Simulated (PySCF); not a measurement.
# One shape, several levels: singlet SnH2Cl+

Aim: a comparison of 5 runs (B3LYP/STO-3G, SVWN5/STO-3G, CCSDTQ/STO-3G, NEVPT2(2,2)/STO-3G, QCISD(T)/STO-3G) of singlet SnH2Cl+. Input form: a Python script.

Program for the calculation: PySCF 2.14.0.

7 further runs of the same task are left out: 1 that didn't finish, 6 set aside as unsound or not needed.

**1. The structure to begin with**

SnH2Cl+ has 4 atoms, charge +1, and is taken as a singlet. SMILES of the parent species: `[Cl][SnH2]`. The coordinates come from a PBE0-D4/def2-TZVP relaxation. That shape belongs to the parent species and isn't relaxed for this state.

Bond lengths: Cl1–Sn2 2.343 Å, Sn2–H3 1.723 Å, Sn2–H4 1.723 Å. Angles: Cl1–Sn2–H3 105.0°, Cl1–Sn2–H4 105.0°, H3–Sn2–H4 111.9°.

**2. A single-point energy at B3LYP/STO-3G (run 1)**

Contents of input.py:

```python
from pyscf import gto, dft

mol = gto.M(
    atom='''
Cl    -1.882600     0.398400    -0.585000
Sn     0.380000    -0.179600    -0.397100
H      0.412500    -1.500000     0.709600
H      1.145500     1.221000     0.252100
''',
    max_memory=1860,
    charge=1,
    verbose=4,
    basis='sto-3g',
)

myscf = dft.RKS(mol, xc='b3lyp')
myscf.conv_tol = 1e-10
myscf.grids.level = 5
myscf.kernel()
if not myscf.converged:
    myscf = myscf.newton().run(myscf.mo_coeff, myscf.mo_occ)

e_final = myscf.e_tot
print('E = %.10f Eh' % e_final)
```

The run is started by

```bash
$ OMP_NUM_THREADS=1 python input.py
```

The log of the run:

```text
PySCF version 2.14.0

[... 70 lines left out ...]
converged SCF energy = -6421.47561278484
E = -6421.4756127848 Eh
```

Wall time 4.5 s (1 thread of Arm Neoverse V2, shared host); peak memory 0.27 GiB.

**3. The energy at SVWN5/STO-3G (run 2)**

Contents of calc.py:

```python
from pyscf import gto, dft

mol = gto.Mole()
mol.atom = '''
Cl    -3.557598     0.752867    -1.105490
Sn     0.718096    -0.339395    -0.750410
H      0.779512    -2.834589     1.340950
H      2.164681     2.307356     0.476400
'''
mol.unit = 'bohr'
mol.max_memory = 1860
mol.charge = 1
mol.verbose = 3
mol.basis = 'sto-3g'
mol.build()

mf = dft.RKS(mol, xc='svwn')
mf.grids.level = 5
mf.conv_tol = 1e-10
mf.kernel()
if not mf.converged:
    mf = mf.newton().run(mf.mo_coeff, mf.mo_occ)

e_tot = mf.e_tot
print('Final energy', e_tot)
```

The run is started by

```bash
$ OMP_NUM_THREADS=1 python calc.py
```

The log of the run:

```text
converged SCF energy = -6414.18814011991
Final energy -6414.188140119906
```

Run time: 2.3 s. Hardware: 1 thread of Arm Neoverse V2, shared host; peak memory 0.16 GiB.

Run 3 isn't shown in full; the table further down has it.

**4. A single-point energy at NEVPT2(2,2)/STO-3G (run 4)**

Contents of run.py:

```python
import numpy
from pyscf import gto, scf, mp, mcscf, mrpt

mol = gto.M(
    atom=[
    ('Cl', (-1.882600, 0.398400, -0.585000)),
    ('Sn', (0.380000, -0.179600, -0.397100)),
    ('H', (0.412500, -1.500000, 0.709600)),
    ('H', (1.145500, 1.221000, 0.252100)),
],
    spin=0,
    max_memory=1860,
    verbose=3,
    basis='sto-3g',
    charge=1,
)

myscf = mol.RHF()
myscf.conv_tol = 1e-10
myscf.kernel()
if not myscf.converged:
    myscf = myscf.newton().run(myscf.mo_coeff, myscf.mo_occ)

pt = mp.MP2(scf.addons.convert_to_uhf(myscf)).run()
noons, natorbs = mcscf.addons.make_natural_orbitals(pt)
print('natural occupations', numpy.round(noons[:40], 4))
cas = mcscf.CASSCF(myscf, 2, 2)
cas.fix_spin_(ss=0.0)
cas.natorb = True
cas.kernel(natorbs)
e_pt2 = mrpt.NEVPT(cas).kernel()
energy = cas.e_tot + e_pt2
print('E(%s) = %.9f' % ('NEVPT2', energy))
```

The run is started by

```bash
$ OMP_NUM_THREADS=1 python run.py
```

The log of the run:

```text
converged SCF energy = -6418.8445188832
E(UMP2) = -6418.88867656775  E_corr = -0.0441576845552449
E(SCS-UMP2) = -6418.8944489746  E_corr = -0.0499300913975483
natural occupations [2.     2.     2.     2.     2.     2.     2.     2.     2.     2.
 2.     2.     2.     2.     2.     2.     2.     2.     2.     2.
 2.     2.     2.     2.     1.9999 1.9999 1.9999 1.9998 1.9994 1.9987
 1.9937 1.9842 1.9812 1.9805 0.0267 0.0142 0.0132 0.0088]
CASSCF energy = -6418.85674607178
CASCI E = -6418.85674607178  E(CI) = -1.76309730914363  S^2 = 0.0000000
Sr    (-1)',   E = 0.00000000000703
Si    (+1)',   E = -0.00000000000816
Sijrs (0)  ,   E = -0.02315199576828
Sijr  (+1) ,   E = -0.00314904553937
Srsi  (-1) ,   E = -0.00117713586410
Srs   (-2) ,   E = -0.00009119601388
Sij   (+2) ,   E = -0.00083075825884
Sir   (0)' ,   E = -0.00630820109853
Nevpt2 Energy = -0.034708332544125
E(NEVPT2) = -6418.891454404
```

Wall time 1.2 s (1 thread of Arm Neoverse V2, shared host); peak memory 0.13 GiB.

**5. The energy at QCISD(T)/STO-3G (run 5)**

Contents of input.py:

```python
from pyscf import gto, scf, cc

mol = gto.Mole()
mol.atom = '''
Cl  -1.882600   0.398400  -0.585000
Sn   0.380000  -0.179600  -0.397100
H    0.412500  -1.500000   0.709600
H    1.145500   1.221000   0.252100
'''
mol.basis = 'sto-3g'
mol.charge = 1
mol.max_memory = 1860
mol.verbose = 4
mol.build()

mf = scf.RHF(mol)
mf.conv_tol = 1e-10
mf.kernel()
if not mf.converged:
    mf = mf.newton().run(mf.mo_coeff, mf.mo_occ)

mycc = cc.QCISD(mf, frozen=23)
mycc.kernel()
e_t = mycc.qcisd_t()
e_tot = mycc.e_tot + e_t
print('Final energy', e_tot)
```

The run is started by

```bash
$ OMP_NUM_THREADS=1 python input.py
```

The log of the run:

```text
PySCF version 2.14.0

[... 58 lines left out ...]
converged SCF energy = -6418.8445188832
[... 11 lines left out ...]
Init t2, MP2 energy = -6418.88797788953  E_corr(MP2) -0.0434590063344392
[... 14 lines left out ...]
QCISD converged
[... 2 lines left out ...]
Final energy -6418.911775658588
```

Wall time 0.77 s (1 thread of Arm Neoverse V2, shared host); peak memory 0.1 GiB.

**6. The series**

| run | level | integration grid | frozen core orbitals | energy (Eh) | HOMO energy (eV) | LUMO energy (eV) | HOMO–LUMO gap (eV) | wall time |
| --- | --- | --- | --- | --- | --- | --- | --- | --- |
| 1 | B3LYP/STO-3G | 5 | – | -6421.475613 | -12.80 | -9.49 | 3.30 | 4.5 s |
| 2 | SVWN5/STO-3G | 5 | – | -6414.188140 | -11.74 | -10.09 | 1.65 | 2.3 s |
| 3 | CCSDTQ/STO-3G | – | 23 | -6418.911859 | -15.96 | -5.87 | 10.09 | 33 s |
| 4 | NEVPT2(2,2)/STO-3G | – | – | -6418.891454 | -15.96 | -5.87 | 10.09 | 1.2 s |
| 5 | QCISD(T)/STO-3G | – | 23 | -6418.911776 | -15.96 | -5.87 | 10.09 | 0.77 s |

**7. Outcome**

| quantity | value |
| --- | --- |
| run 5: total energy | -6418.91178 Eh |
| run 5: HOMO energy (Hartree–Fock orbitals) | -15.96 eV |
| run 5: LUMO energy (Hartree–Fock orbitals) | -5.87 eV |
| run 5: HOMO–LUMO gap (Hartree–Fock orbitals) | 10.09 eV |
| run 5: correlation energy (23 core orbitals frozen) | -67.3 mEh |
| run 5: (T) correction | -1.74 mEh |
| run 5: T1 diagnostic | 0.023 |

Totals of different functionals can't be ranked against each other. In runs 1, 2, 3, 4, 5 the basis is minimal, so the values are rough. In runs 1, 2, 3, 4, 5 relativity is left out where basis or elements ask for it. All runs together took 42 s, the longest 33 s.
